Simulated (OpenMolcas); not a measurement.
**AlBNH4F (SMILES [NH2][AlH][BH]F), step by step**

Aim: a single-point energy (HF/ANO-R0), then the energy (CASSCF(2,2)/ANO-R1), then the energy along one coordinate (CASPT2(2,2)/ANO-R1), then the energy along one coordinate (SC-NEVPT2(2,2)/ANO-R1), then the energy along one coordinate (MC-PDFT[tPBE](2,2)/ANO-R1) of AlBNH4F. 

The results are computed with OpenMolcas 26.06.

### Step 1. The molecule

AlBNH4F: 8 atoms, total charge 0, spin state singlet. SMILES: `[NH2][AlH][BH]F`. The coordinates come from a PBE0-D4/def2-TZVP relaxation. This is one conformer, not always the lowest.

Bond lengths: N1–Al2 1.770 Å, Al2–B3 2.169 Å, B3–F4 1.330 Å, N1–H5 1.008 Å, N1–H6 1.008 Å, Al2–H7 1.590 Å, B3–H8 1.208 Å. Angles: N1–Al2–B3 116.8°, Al2–B3–F4 118.5°, N1–Al2–H7 116.9°, B3–Al2–H7 126.3°, Al2–N1–H5 125.6°, Al2–N1–H6 124.3°, Al2–B3–H8 127.4°, F4–B3–H8 114.1°, H5–N1–H6 110.2°.

### Step 2. A single-point energy at HF/ANO-R0 (sfX2C) (run 1)

input.xyz

```xyz
8

N     -1.034900     1.238000     0.178100
Al     0.358400     0.247200     0.637000
B      0.824000    -1.438600    -0.645900
F      0.022100    -1.693000    -1.675500
H     -1.365500     2.050100     0.674400
H     -1.614500     1.063500    -0.627700
H      1.149400     0.679500     1.946200
H      1.753200    -2.203800    -0.542400
```

step1.inp

```
&GATEWAY
COORD=input.xyz
BASIS=ANO-R0
GROUP=NoSym
&SEWARD
&SCF
PRORBITALS=0
&LOCALISATION
OCCUPIED
FREEZE
PIPEK-MEZEY
&LOCALISATION
FILEORB=$Project.LocOrb
VIRTUAL
PIPEK-MEZEY
```

Run with:

```bash
$ export MOLCAS_MEM=1860
$ pymolcas step1.inp > step1.log
```

The program printed:

```text
--- Start Module: gateway ---
[...]
--- Stop Module: gateway /rc=_RC_ALL_IS_WELL_ ---
[...]
      Basis functions           28
[...]
       Convergence after  12 Iterations
[...]
::    Total SCF energy                               -422.8928497424
[...]
      Total spin, S                                     0.0000000000
[...]
      Total electronic charge=   38.000000
      Total            charge=   -0.000000
[...]
      Dipole Moment (debye):
      Origin of the operator (angstrom)=    0.0612   -0.2985   -0.2373
                   X= -2.8614E+00               Y=  7.8405E-01               Z= -2.1967E+00           Total=  3.6915E+00
      Quadrupole Moment (debye*angstrom):
[...]
--- Start Module: localisation ---
[...]
--- Stop Module: localisation /rc=_RC_ALL_IS_WELL_ ---
--- Start Module: localisation ---
[...]
--- Stop Module: localisation /rc=_RC_ALL_IS_WELL_ ---
[...]
```

Run time: 6.9 s. Hardware: 1 thread of AMD EPYC 7R43 (Zen 3), shared host; peak memory 0.41 GiB.

### Step 3. The energy at CASSCF(2,2)/ANO-R1 (sfX2C, RICD fitting) (run 2)

input.xyz is that of step 2.

step2.input

```
&GATEWAY
  Coord = input.xyz
  Basis = ANO-R0
  Group = NoSym

&SEWARD

&RASSCF
  FileOrb = $CurrDir/step1.LocOrb
  Alter = 2
  1 17 19
  1 20 23
  Spin = 1
  Nactel = 2 0 0
  Inactive = 18
  Ras2 = 2
  OrbListing = Nothing
>>> COPY $Project.RunFile RUNFIL1
>>> COPY $Project.RasOrb INPORB

&GATEWAY
  Coord = input.xyz
  Basis = ANO-R1
  Group = NoSym
  RICD

&SEWARD
>>> COPY $Project.RunFile RUNFIL2

&EXPBAS

&RASSCF
  FileOrb = $Project.ExpOrb
  Spin = 1
  Nactel = 2 0 0
  Inactive = 18
  Ras2 = 2
  OrbListing = Nothing
```

Run with:

```bash
$ export MOLCAS_MEM=1860
$ pymolcas step2.input > step2.log
```

The program printed:

```text
--- Start Module: gateway ---
[...]
      Basis functions           28
[...]
      Number of active orbitals                  2
[...]
      Spin quantum number                      0.0
[...]
      Active orbitals                            2
[...]
      Number of CSFs                             3
[...]
      Number of root(s) required                 1
[...]
      Convergence after  9 iterations
[...]
      printout of CI-coefficients larger than  0.05 for root  1
      energy=    -422.899089
      conf/sym  11     Coeff  Weight
             1  20   0.99635 0.99272
             3  02  -0.08532 0.00728
      Natural orbitals and occupation numbers for root  1
      sym 1:   1.985441   0.014559
      ************************************************************************************************************************
      *                                                    Final results                                                     *
[...]
::    RASSCF root number  1 Total energy:   -422.89908919
[...]
      Basis functions           80
[...]
      Convergence after 15 iterations
[...]
      Natural orbitals and occupation numbers for root  1
      sym 1:   1.976431   0.023569
      ************************************************************************************************************************
      *                                                    Final results                                                     *
[...]
::    RASSCF root number  1 Total energy:   -423.49288781
[...]
      Total electronic charge=   38.000000
      Total            charge=   -0.000000
[...]
      Dipole Moment (debye):
      Origin of the operator (angstrom)=    0.0612   -0.2985   -0.2373
                   X= -1.7716E-01               Y=  5.2322E-01               Z=  3.0169E-01           Total=  6.2942E-01
      Quadrupole Moment (debye*angstrom):
[...]
```

It took 19 s on 1 thread of AMD EPYC 7R43 (Zen 3), shared host; peak memory 0.4 GiB.

### Step 4. An energy scan at CASPT2(2,2)/ANO-R1 (sfX2C, RICD fitting, ipea shift 0.25 Eh, pt2 variant SS) (run 3)

step3.input

```
* AlBFH4N CASPT2
>>> COPY $CurrDir/step2.RasOrb $Project.RasOrb
>>> ForEach K in (1, 2, 3, 4, 5, 6, 7, 8, 9)

&gateway
 coord=$CurrDir/point$K.xyz
 basis=ANO-R1
 group=NoSym
 ricd

&seward

&rasscf
 fileorb=$Project.RasOrb
 spin=1
 nactel=2 0 0
 inactive=18
 ras2=2
 orblisting=Nothing

&caspt2
 imaginary=0.2
 frozen=8
>>> EndDo
```

Run with:

```bash
$ export MOLCAS_MEM=1860
$ pymolcas step3.input > step3.log
```

The program printed:

```text
[...]
      Basis functions           80
[...]
      Number of active orbitals                  2
[...]
      Spin quantum number                      0.0
[...]
      Active orbitals                            2
[...]
      Number of CSFs                             3
[...]
      Number of root(s) required                 1
[...]
      Convergence after 10 iterations
[...]
      printout of CI-coefficients larger than  0.05 for root  1
      energy=    -423.484702
      conf/sym  11     Coeff  Weight
             1  20   0.99523 0.99049
             3  02  -0.09751 0.00951
      Natural orbitals and occupation numbers for root  1
      sym 1:   1.980984   0.019016
      ************************************************************************************************************************
      *                                                    Final results                                                     *
[...]
::    RASSCF root number  1 Total energy:   -423.48470223
[...]
::    CASPT2 Root  1     Total energy:   -423.98191055
[...]
      Convergence after 10 iterations
[...]
      Natural orbitals and occupation numbers for root  1
      sym 1:   1.976412   0.023588
      ************************************************************************************************************************
      *                                                    Final results                                                     *
[...]
      Convergence after 10 iterations
[...]
      Convergence after 10 iterations
[...]
      Convergence after 10 iterations
[...]
::    RASSCF root number  1 Total energy:   -423.37602310
[...]
::    CASPT2 Root  1     Total energy:   -423.86337092
[...]
      Convergence after 10 iterations
[...]
::    RASSCF root number  1 Total energy:   -423.37072629
[...]
      Reference weight:           0.87286
[...]
::    CASPT2 Root  1     Total energy:   -423.85721192
[...]
```

Wall time 99 s (1 thread of AMD EPYC 7R43 (Zen 3), shared host); peak memory 0.079 GiB.

The scan, from its lowest point:

| H7–Al2 (Å) | energy (kJ/mol) |
| --- | --- |
| 1.431 | 18.6 |
| 1.590 | 0.0 |
| 1.748 | 12.5 |
| 1.987 | 58.4 |
| 2.305 | 133.0 |
| 2.702 | 216.4 |
| 3.179 | 285.8 |
| 3.815 | 329.8 |
| 4.769 | 346.0 |

### Step 5. The energy along one coordinate at SC-NEVPT2(2,2)/ANO-R1 (sfX2C, RICD fitting, pt2 variant SC-NEVPT2) (run 4)

step4.input

```
>>> EXPORT MOLCAS_PRINT=2
>>> COPY $CurrDir/step2.RasOrb $Project.RasOrb
>>> ForEach K in (1, 2, 3, 4, 5, 6, 7, 8, 9)

&GATEWAY
 Coord = $CurrDir/point$K.xyz
 Basis = ANO-R1
 Group = NoSym
 RICD

&SEWARD

&RASSCF
 FileOrb = $Project.RasOrb
 Spin = 1
 Nactel = 2 0 0
 Inactive = 18
 Ras2 = 2
 OrbListing = Nothing

&CASPT2
 SC-NEVPT2
 Frozen = 8
>>> EndDo
```

Run with:

```bash
$ export MOLCAS_MEM=1860
$ pymolcas step4.input > step4.log
```

The program printed:

```text
--- Start Module: gateway ---
[...]
      Basis functions           80
[...]
      Number of active orbitals                  2
[...]
      Spin quantum number                      0.0
[...]
      Active orbitals                            2
[...]
      Number of CSFs                             3
[...]
      Number of root(s) required                 1
[...]
      Convergence after 10 iterations
[...]
      printout of CI-coefficients larger than  0.05 for root  1
      energy=    -423.484702
      conf/sym  11     Coeff  Weight
             1  20   0.99523 0.99049
             3  02  -0.09751 0.00951
      Natural orbitals and occupation numbers for root  1
      sym 1:   1.980984   0.019016
      ************************************************************************************************************************
      *                                                    Final results                                                     *
[...]
::    RASSCF root number  1 Total energy:   -423.48470223
[...]
::    SC-NEVPT2 Root  1     Total energy:   -423.97800624
[...]
      Convergence after 10 iterations
[...]
      Natural orbitals and occupation numbers for root  1
      sym 1:   1.976412   0.023588
      ************************************************************************************************************************
      *                                                    Final results                                                     *
[...]
      Convergence after 10 iterations
[...]
      Convergence after 10 iterations
[...]
      Convergence after 10 iterations
[...]
::    RASSCF root number  1 Total energy:   -423.37602310
[...]
::    SC-NEVPT2 Root  1     Total energy:   -423.86242990
[...]
      Convergence after 10 iterations
[...]
::    RASSCF root number  1 Total energy:   -423.37072629
[...]
::    SC-NEVPT2 Root  1     Total energy:   -423.85664378
[...]
```

Run time: 2.1 min. Hardware: 1 thread of AMD EPYC 7R43 (Zen 3), shared host; peak memory 0.079 GiB.

The scan, from its lowest point:

| H7–Al2 (Å) | energy (kJ/mol) |
| --- | --- |
| 1.431 | 18.7 |
| 1.590 | 0.0 |
| 1.748 | 12.1 |
| 1.987 | 56.9 |
| 2.305 | 130.1 |
| 2.702 | 212.0 |
| 3.179 | 279.8 |
| 3.815 | 322.2 |
| 4.769 | 337.4 |

### Step 6. The energy along one coordinate at MC-PDFT[tPBE](2,2)/ANO-R1 (sfX2C, RICD fitting) (run 5)

step5.inp

```
>>> COPY $CurrDir/step2.RasOrb $Project.RasOrb
>>> ForEach K in (1, 2, 3, 4, 5, 6, 7, 8, 9)

&GATEWAY
 Coord = $CurrDir/point$K.xyz
 Basis = ANO-R1
 Group = NoSym
 RICD

&SEWARD

&RASSCF
 FileOrb = $Project.RasOrb
 Spin = 1
 Nactel = 2 0 0
 Inactive = 18
 Ras2 = 2
 OrbListing = Nothing

&MCPDFT
 KSDFT = T:PBE
>>> EndDo
```

Run with:

```bash
$ export MOLCAS_MEM=1860
$ pymolcas step5.inp > step5.log
```

The program printed:

```text
--- Start Module: gateway ---
[...]
      Basis functions           80
[...]
      Number of active orbitals                  2
[...]
      Spin quantum number                      0.0
[...]
      Active orbitals                            2
[...]
      Number of CSFs                             3
[...]
      Number of root(s) required                 1
[...]
      Convergence after 10 iterations
[...]
      printout of CI-coefficients larger than  0.05 for root  1
      energy=    -423.484702
      conf/sym  11     Coeff  Weight
             1  20   0.99523 0.99049
             3  02  -0.09751 0.00951
      Natural orbitals and occupation numbers for root  1
      sym 1:   1.980984   0.019016
      ************************************************************************************************************************
      *                                                    Final results                                                     *
[...]
::    RASSCF root number  1 Total energy:   -423.48470223
[...]
::    MCPDFT root number  1 Total energy:   -424.55544500
[...]
      Convergence after 10 iterations
[...]
      Natural orbitals and occupation numbers for root  1
      sym 1:   1.976412   0.023588
      ************************************************************************************************************************
      *                                                    Final results                                                     *
[...]
      Convergence after 10 iterations
[...]
      Convergence after 10 iterations
[...]
      Convergence after 10 iterations
[...]
::    RASSCF root number  1 Total energy:   -423.37602310
[...]
::    MCPDFT root number  1 Total energy:   -424.43524234
[...]
      Convergence after 10 iterations
[...]
::    RASSCF root number  1 Total energy:   -423.37072629
[...]
::    MCPDFT root number  1 Total energy:   -424.42947838
[...]
```

Wall time 2.2 min (1 thread of AMD EPYC 7R43 (Zen 3), shared host); peak memory 0.079 GiB.

The scan, from its lowest point:

| H7–Al2 (Å) | energy (kJ/mol) |
| --- | --- |
| 1.431 | 20.5 |
| 1.590 | 0.0 |
| 1.748 | 10.9 |
| 1.987 | 55.1 |
| 2.305 | 129.1 |
| 2.702 | 213.8 |
| 3.179 | 287.4 |
| 3.815 | 336.1 |
| 4.769 | 351.2 |

### Step 7. What came out

| quantity | value |
| --- | --- |
| run 1, HF/ANO-R0: total energy | -422.89285 Eh |
| run 1, HF/ANO-R0: dipole moment | 3.69 D |
| run 1, HF/ANO-R0: HOMO energy | -10.62 eV |
| run 1, HF/ANO-R0: LUMO energy | 0.45 eV |
| run 1, HF/ANO-R0: HOMO–LUMO gap | 11.07 eV |
| run 2, CASSCF(2,2)/ANO-R1: total energy | -423.49289 Eh |
| run 2, CASSCF(2,2)/ANO-R1: dipole moment (CASSCF density) | 0.63 D |
| run 3, CASPT2(2,2)/ANO-R1: lowest energy of the scan | -423.98900 Eh |
| run 4, SC-NEVPT2(2,2)/ANO-R1: lowest energy of the scan | -423.98514 Eh |
| run 5, MC-PDFT[tPBE](2,2)/ANO-R1: lowest energy of the scan | -424.56326 Eh |

Mulliken charges (run 1, HF/ANO-R0) run from -0.78 on N1 to +0.92 on Al2.
